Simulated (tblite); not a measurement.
# AlNH3SCl (SMILES [NH2][Al]([SH])[Cl]), step by step

Aim: a structure relaxation (GFN2-xTB), then the harmonic vibrations, then the polarisability, then the charge distribution of AlNH3SCl. 

Program for the calculation: tblite 0.8.0.

7 further runs of the same task are left out: 7 set aside as unsound or not needed.

## 1. The system as given

The species is AlNH3SCl (7 atoms), meant as a singlet with charge 0. SMILES: `[NH2][Al]([SH])[Cl]`. The coordinates come from a PBE0-D4/def2-TZVP relaxation. This is one conformer, not always the lowest. The run starts from this shape.

Bond lengths: N1–Al2 1.754 Å, Al2–S3 2.173 Å, Al2–Cl4 2.090 Å, N1–H5 1.006 Å, N1–H6 1.007 Å, S3–H7 1.345 Å. Angles: N1–Al2–S3 123.5°, N1–Al2–Cl4 119.0°, S3–Al2–Cl4 117.6°, Al2–N1–H5 125.8°, Al2–N1–H6 123.5°, Al2–S3–H7 92.8°, H5–N1–H6 110.7°.

## 2. A structure relaxation at GFN2-xTB (run 1)

Input file run.py:

```python
"""GFN2-xTB geometry optimisation with ASE"""
import json
import numpy as np
from ase import Atoms
from ase.units import Bohr
from tblite.ase import TBLite
from ase.units import kJ, mol as mol_
from ase.units import Debye
from ase.optimize import LBFGS

atoms = Atoms(["N", "Al", "S", "Cl", "H", "H", "H"], positions=Bohr * np.array([
    [-1.131568, 1.977409, 0.260971],
    [-0.359426, -1.141206, -0.553501],
    [3.292659, -2.846683, 0.228090],
    [-3.065514, -3.369949, -2.372740],
    [0.014929, 3.215369, 1.137048],
    [-2.824007, 2.768071, -0.101667],
    [4.188578, -0.731513, 1.315816],
]))
start = atoms.get_positions()

atoms.calc = TBLite(method="GFN2-xTB", charge=0, accuracy=0.1, verbosity=0)
opt = LBFGS(atoms, trajectory="opt.traj", logfile="-")
done = opt.run(fmax=0.005, steps=500)
print("converged:", done, "after", opt.nsteps, "steps")
print(f"E: {atoms.get_potential_energy() / (kJ / mol_):.6f} kJ/mol")
print(f"Dipole: {np.linalg.norm(atoms.get_dipole_moment()) / Debye:.4f} D")
for a, q in zip(atoms, atoms.get_charges()):
    print(f"{a.symbol}{a.index + 1} {q:+.4f}")
print("Final positions (angstrom):")
for a in atoms:
    print(f"{a.symbol:<2} {a.x:12.6f} {a.y:12.6f} {a.z:12.6f}")
print(f"largest displacement {np.linalg.norm(atoms.positions - start, axis=1).max():.4f} angstrom")
json.dump(dict(energy=atoms.get_potential_energy(), forces=atoms.get_forces().tolist(), dipole=atoms.get_dipole_moment().tolist(), charges=atoms.get_charges().tolist(),
               symbols=atoms.get_chemical_symbols(), start=start.tolist(), final=atoms.positions.tolist(), success=bool(done)), open("results.json", "w"))
```

Run with:

```console
$ python run.py
```

Log:

```text
Step     Time          Energy          fmax
LBFGS:    0 hh:mm:ss     -365.687986        1.558634
LBFGS:    1 hh:mm:ss     -365.729007        0.803060
LBFGS:    2 hh:mm:ss     -365.743084        0.176029
LBFGS:    3 hh:mm:ss     -365.744232        0.129309
LBFGS:    4 hh:mm:ss     -365.745457        0.096716
LBFGS:    5 hh:mm:ss     -365.746847        0.120155
LBFGS:    6 hh:mm:ss     -365.747494        0.104911
LBFGS:    7 hh:mm:ss     -365.748014        0.082893
LBFGS:    8 hh:mm:ss     -365.748569        0.076027
LBFGS:    9 hh:mm:ss     -365.749178        0.086727
LBFGS:   10 hh:mm:ss     -365.749666        0.081286
LBFGS:   11 hh:mm:ss     -365.750074        0.063257
LBFGS:   12 hh:mm:ss     -365.750498        0.073450
LBFGS:   13 hh:mm:ss     -365.750970        0.081467
LBFGS:   14 hh:mm:ss     -365.751408        0.083105
LBFGS:   15 hh:mm:ss     -365.751766        0.065155
LBFGS:   16 hh:mm:ss     -365.752135        0.079076
LBFGS:   17 hh:mm:ss     -365.752659        0.092614
LBFGS:   18 hh:mm:ss     -365.753278        0.081631
LBFGS:   19 hh:mm:ss     -365.753684        0.057498
LBFGS:   20 hh:mm:ss     -365.753843        0.030761
LBFGS:   21 hh:mm:ss     -365.753921        0.033856
LBFGS:   22 hh:mm:ss     -365.754026        0.046326
LBFGS:   23 hh:mm:ss     -365.754232        0.072506
LBFGS:   24 hh:mm:ss     -365.754515        0.079392
LBFGS:   25 hh:mm:ss     -365.754727        0.048211
LBFGS:   26 hh:mm:ss     -365.754790        0.011512
LBFGS:   27 hh:mm:ss     -365.754799        0.008611
LBFGS:   28 hh:mm:ss     -365.754802        0.008161
LBFGS:   29 hh:mm:ss     -365.754810        0.011237
LBFGS:   30 hh:mm:ss     -365.754824        0.016960
LBFGS:   31 hh:mm:ss     -365.754851        0.020739
LBFGS:   32 hh:mm:ss     -365.754880        0.016819
LBFGS:   33 hh:mm:ss     -365.754895        0.006906
LBFGS:   34 hh:mm:ss     -365.754897        0.000988
converged: True after 34 steps
E: -35289.983019 kJ/mol
Dipole: 3.4180 D
N1 -0.4123
Al2 +0.3419
S3 -0.3055
Cl4 -0.1525
H5 +0.1737
H6 +0.1729
H7 +0.1819
Final positions (angstrom):
N     -0.548342     1.017197     0.146794
Al    -0.240757    -0.664627    -0.333762
S      1.749950    -1.461601     0.139051
Cl    -1.626047    -1.806033    -1.265030
H      0.064380     1.671548     0.612106
H     -1.432172     1.476319    -0.025825
H      2.094189    -0.300803     0.681166
largest displacement 0.1505 angstrom
```

Wall time 0.58 s (1 thread of Intel Xeon 6975P-C (Granite Rapids), shared host).

Steps, from the record of the run:

```csv
step,energy from the first frame kept (eV),largest force (eV/Å)
0,0.0000,1.5586
2,-0.0551,0.1760
4,-0.0575,0.0967
6,-0.0595,0.1049
8,-0.0606,0.0760
10,-0.0617,0.0813
12,-0.0625,0.0734
14,-0.0634,0.0831
16,-0.0641,0.0791
18,-0.0653,0.0816
20,-0.0659,0.0308
22,-0.0660,0.0463
24,-0.0665,0.0794
26,-0.0668,0.0115
28,-0.0668,0.0082
30,-0.0668,0.0170
32,-0.0669,0.0168
34,-0.0669,0.0010
```

After the run. Bond lengths: N1–Al2 1.776 Å, Al2–S3 2.196 Å, Al2–Cl4 2.022 Å, N1–H5 1.010 Å, N1–H6 1.011 Å, S3–H7 1.327 Å. Angles: N1–Al2–S3 116.3°, N1–Al2–Cl4 122.7°, S3–Al2–Cl4 121.0°, Al2–N1–H5 129.3°, Al2–N1–H6 122.4°, Al2–S3–H7 90.3°, H5–N1–H6 108.4°.

## 3. Vibrational wavenumbers at GFN2-xTB (run 2)

Input file geom.xyz:

```xyz
7

N     -0.548342     1.017197     0.146794
Al    -0.240757    -0.664627    -0.333762
S      1.749950    -1.461601     0.139051
Cl    -1.626047    -1.806033    -1.265030
H      0.064380     1.671548     0.612106
H     -1.432172     1.476319    -0.025825
H      2.094189    -0.300803     0.681166
```

Input file xtb_job.py:

```python
import json
import numpy as np
from ase.io import read
from tblite.ase import TBLite
from ase.units import kJ, mol as mol_
from ase.units import Debye
from ase.vibrations import Infrared
from ase.thermochemistry import IdealGasThermo

mol = read("geom.xyz")
start = mol.get_positions()

mol.calc = TBLite(method="GFN2-xTB", accuracy=0.01, verbosity=0)
print(f"E: {mol.get_potential_energy() / (kJ / mol_):.6f} kJ/mol")
print(f"Dipole: {np.linalg.norm(mol.get_dipole_moment()) / Debye:.4f} D")
print("Charges:", np.round(mol.get_charges(), 4))
vib = Infrared(mol, delta=0.01, nfree=2)
vib.run()
vib.summary()
nvib = 3 * len(mol) - 6
keep = np.sort(np.argsort(np.abs(vib.get_energies()))[-nvib:])  # drop translations and rotations, keep imaginary modes
hnu = vib.get_energies()[keep]
thermo = IdealGasThermo(vib_energies=hnu, potentialenergy=mol.get_potential_energy(), atoms=mol, geometry="nonlinear",
                        symmetrynumber=1, spin=0.0, ignore_imag_modes=True)
G = thermo.get_gibbs_energy(temperature=298.15, pressure=100000.0)
H, S = thermo.get_enthalpy(298.15, verbose=False), thermo.get_entropy(298.15, 100000.0, verbose=False)
json.dump(dict(energy=mol.get_potential_energy(), forces=mol.get_forces().tolist(), dipole=mol.get_dipole_moment().tolist(), charges=mol.get_charges().tolist(),
               symbols=mol.get_chemical_symbols(), start=start.tolist(), final=mol.positions.tolist(), hnu=[[e.real, e.imag] for e in hnu], G=G, H=H, S=S, zpe=thermo.get_ZPE_correction(), intensities=vib.intensities[keep].tolist()), open("results.json", "w"))
```

Run with:

```console
$ python xtb_job.py
```

Log:

```text
E: -35289.983019 kJ/mol
Dipole: 3.4180 D
Charges: [-0.4123  0.3419 -0.3055 -0.1525  0.1737  0.1729  0.1819]
-------------------------------------
 Mode    Frequency        Intensity
  #    meV     cm^-1   (D/Å)^2 amu^-1
-------------------------------------
  0    0.4i      3.6i     0.0248
  1    0.4i      3.2i     0.0676
  2    0.2i      1.7i     0.0436
  3    0.0       0.0      0.0000
  4    0.0       0.1      0.0000
  5    0.0       0.3      0.0015
  6   13.8     111.6      0.1164
  7   18.0     144.9      0.5911
  8   18.7     151.2      0.1965
  9   26.3     212.0      0.3005
 10   32.9     265.7      0.0694
 11   50.4     406.2      0.1071
 12   51.9     418.7      3.8586
 13   60.2     485.3      1.4883
 14   68.0     548.6      0.1934
 15   77.3     623.7      5.1040
 16  101.1     815.3      2.6921
 17  183.5    1480.2      1.1989
 18  300.2    2421.2      2.3755
 19  425.5    3431.6      0.1156
 20  428.1    3452.6      0.0571
-------------------------------------
Zero-point energy: 0.928 eV
Static dipole moment: 3.418 D
Maximum force on atom in `equilibrium`: 0.0010 eV/Å

Enthalpy components at T = 298.15 K:
===============================
Enthalpy components at T = 298.15 K:
===============================
E_pot               -365.755 eV
E_ZPE                  0.928 eV
Cv_trans (0->T)        0.039 eV
Cv_rot (0->T)          0.039 eV
Cv_vib (0->T)          0.116 eV
-------------------------------
U                   -364.634 eV
===============================
(C_v -> C_p)           0.026 eV
-------------------------------
H                   -364.608 eV
===============================

Entropy components at T = 298.15 K and P = 100000.0 Pa:
=================================================
{"":15s}{"S":13s}     {"T*S:13s}
S_trans (1 bar)    0.0017376 eV/K        0.518 eV
S_rot              0.0011942 eV/K        0.356 eV
S_elec             0.0000000 eV/K        0.000 eV
S_vib              0.0006932 eV/K        0.207 eV
S (1 bar -> P)    -0.0000000 eV/K       -0.000 eV
-------------------------------------------------
S                  0.0036249 eV/K        1.081 eV
=================================================

Free energy components at T = 298.15 K and P = 100000.0 Pa:
=======================
    H       -364.608 eV
 -T*S         -1.081 eV
-----------------------
    G       -365.689 eV
=======================
```

Wall time 0.88 s (1 thread of Intel Xeon 6975P-C (Granite Rapids), shared host).

## 4. The polarisability at GFN2-xTB (run 3)

Input file input.xyz:

```xyz
7

N     -0.548342     1.017197     0.146794
Al    -0.240757    -0.664627    -0.333762
S      1.749950    -1.461601     0.139051
Cl    -1.626047    -1.806033    -1.265030
H      0.064380     1.671548     0.612106
H     -1.432172     1.476319    -0.025825
H      2.094189    -0.300803     0.681166
```

Input file calc.py:

```python
# GFN2-xTB finite-field polarizability
import json
import numpy as np
from tblite.interface import Calculator
from tblite.library import ffi
from tblite.interface import symbols_to_numbers

symbols = list(map(str, np.loadtxt("input.xyz", skiprows=2, usecols=0, dtype=str, ndmin=1)))
numbers = np.array(symbols_to_numbers(symbols))
positions = np.loadtxt("input.xyz", skiprows=2, usecols=(1, 2, 3), ndmin=2) / 0.5291772

def dipole(field):
    calculator = Calculator("GFN2-xTB", numbers, positions, charge=0, uhf=0)
    calculator.set("verbosity", 0)
    calculator.set("accuracy", 0.01)
    calculator.add("electric-field", ffi.new("double[3]", list(field)))
    return calculator.singlepoint()

F = 0.002  # field step, atomic units
sp = dipole([0.0, 0.0, 0.0])
alpha = np.array([(dipole(F * v).get('dipole') - dipole(-F * v).get('dipole')) / (2 * F) for v in np.eye(3)])
print(f"E = {sp.get('energy'):.8f} Eh")
print("polarizability tensor (bohr^3)")
for row in alpha:
    print("".join(f"{v:12.4f}" for v in row))
w = np.linalg.eigvalsh((alpha + alpha.T) / 2)
print("principal values", np.round(w, 3), " isotropic %.3f" % w.mean())
out = {k: np.asarray(sp.get(k)).tolist() for k in ("energy", "gradient", "charges", "dipole", "orbital-energies", "orbital-occupations")}
out.update(symbols=symbols, positions=(positions * 0.529177210903).tolist(), alpha=alpha.tolist())
json.dump(out, open("results.json", "w"))
```

Run with:

```console
$ python calc.py
```

Log:

```text
E = -13.44124467 Eh
polarizability tensor (bohr^3)
    103.6161      1.9981     19.4179
      1.9996     80.5242     10.0554
     19.4187     10.0553     65.2808
principal values [ 54.339  82.292 112.791]  isotropic 83.140
```

Run time: 0.14 s. Hardware: 1 thread of Intel Xeon 6975P-C (Granite Rapids), shared host.

## 5. Energy and one-electron properties at GFN2-xTB (run 4)

geom.xyz is that of step 3.

Input file run.py:

```python
# GFN2-xTB single point with population analysis
import json
import numpy as np
from tblite.interface import Calculator
from tblite.interface import symbols_to_numbers

symbols = list(map(str, np.loadtxt("geom.xyz", skiprows=2, usecols=0, dtype=str, ndmin=1)))
numbers = np.array(symbols_to_numbers(symbols))
positions = np.loadtxt("geom.xyz", skiprows=2, usecols=(1, 2, 3), ndmin=2) / 0.52917721

calc = Calculator("GFN2-xTB", numbers, positions, charge=0, uhf=0)
calc.set("verbosity", 0)
calc.add("bond-orders")
calc.add("molecular-multipoles")
wfn = calc.singlepoint()

thr = 0.2
print(f"Total energy: {wfn.get('energy') * 627.5095:.8f} kcal/mol")
eps = np.atleast_2d(wfn.get("orbital-energies")) * 27.211386
occ = np.atleast_2d(wfn.get("orbital-occupations"))
filled = occ.sum(axis=0) if eps.shape[0] == 1 else occ[0]
homo = np.nonzero(filled > 0.5)[0].max()
print("  MO   occupation   energy/eV")
for i in range(max(0, homo - 4), min(eps.shape[1], homo + 5)):
    print(f"{i + 1:4d} {filled[i]:10.4f} {eps[0, i]:12.4f}")
mu = wfn.get("dipole") * 2.541746
print(f"|mu|: {np.linalg.norm(mu):.4f} D, components " + " ".join(f"{c:.4f}" for c in mu))
q = wfn.get("charges")
print("atom     charge    atomic energy/Eh")
for i, (s, e) in enumerate(zip(symbols, wfn.get("energies"))):
    print(f"{s:<2}{i + 1:<3} {q[i]:9.4f} {e:14.6f}")
bo = wfn.get("bond-orders")
bo = bo[..., 0] if bo.ndim == 3 else bo
print("Bond orders above {}:".format(thr))
for i in range(len(symbols)):
    for k in range(i):
        if bo[i, k] > thr:
            print(f"  {symbols[k]}{k + 1}-{symbols[i]}{i + 1}  {bo[i, k]:.3f}")
print("traceless quadrupole (xx xy yy xz yz zz, e bohr^2):", np.round(wfn.get("quadrupole"), 4))
out = {k: np.asarray(wfn.get(k)).tolist() for k in ("energy", "gradient", "charges", "dipole", "orbital-energies", "orbital-occupations", "bond-orders", "energies", "quadrupole")}
out.update(symbols=symbols, positions=(positions * 0.529177210903).tolist())
json.dump(out, open("results.json", "w"))
```

Run with:

```console
$ python run.py
```

Log:

```text
Total energy: -8434.50872058 kcal/mol
  MO   occupation   energy/eV
   8     2.0000     -12.2195
   9     2.0000     -12.1624
  10     2.0000     -11.2376
  11     2.0000     -10.9447
  12     2.0000     -10.7165
  13     0.0000      -6.8133
  14     0.0000      -4.2620
  15     0.0000      -4.2071
  16     0.0000      -2.4543
|mu|: 3.4179 D, components -0.9881 3.1837 0.7548
atom     charge    atomic energy/Eh
N 1     -0.4123      -2.966704
Al2      0.3419      -1.138853
S 3     -0.3055      -3.414120
Cl4     -0.1525      -4.605523
H 5      0.1737      -0.457625
H 6      0.1729      -0.458824
H 7      0.1819      -0.399596
Bond orders above 0.2:
  N1-Al2  1.288
  Al2-S3  1.176
  Al2-Cl4  1.336
  N1-H5  0.927
  N1-H6  0.924
  S3-H7  0.907
traceless quadrupole (xx xy yy xz yz zz, e bohr^2): [-1.395   7.0574 -1.0726  0.2281  1.1898  2.4676]
```

Run time: 0.1 s. Hardware: 1 thread of Intel Xeon 6975P-C (Granite Rapids), shared host.

Atomic charges (e):

```csv
atom,Mulliken
N1,-0.412
Al2,+0.342
S3,-0.305
Cl4,-0.152
H5,+0.174
H6,+0.173
H7,+0.182
```

## 6. What came out

| quantity | value |
| --- | --- |
| run 1, GFN2-xTB: total energy at the end | -13.44124 Eh |
| run 1, GFN2-xTB: dipole moment | 3.42 D |
| run 2, GFN2-xTB: largest force on an atom | 0.001 eV/Å |
| run 2, GFN2-xTB: lowest harmonic wavenumber | 112 cm⁻¹ |
| run 2, GFN2-xTB: highest harmonic wavenumber | 3453 cm⁻¹ |
| run 2, GFN2-xTB: zero-point energy | 89.5 kJ/mol |
| run 2, GFN2-xTB: ideal-gas entropy at 298.15 K and 100000 Pa (symmetry number 1 as used) | 83.6 cal/(mol K) |
| run 3, GFN2-xTB: HOMO energy | -10.72 eV |
| run 3, GFN2-xTB: LUMO energy | -6.81 eV |
| run 3, GFN2-xTB: HOMO–LUMO gap | 3.90 eV |
| run 3, GFN2-xTB: mean static polarisability | 83.1 bohr³ |

**Reading.** The optimisation (run 1, GFN2-xTB) took 34 steps and changed the energy by -0.067 eV. All 15 modes (run 2, GFN2-xTB) are real, so the shape is a minimum at this level. Mulliken charges (run 2, GFN2-xTB) run from -0.41 on N1 to +0.34 on Al2.
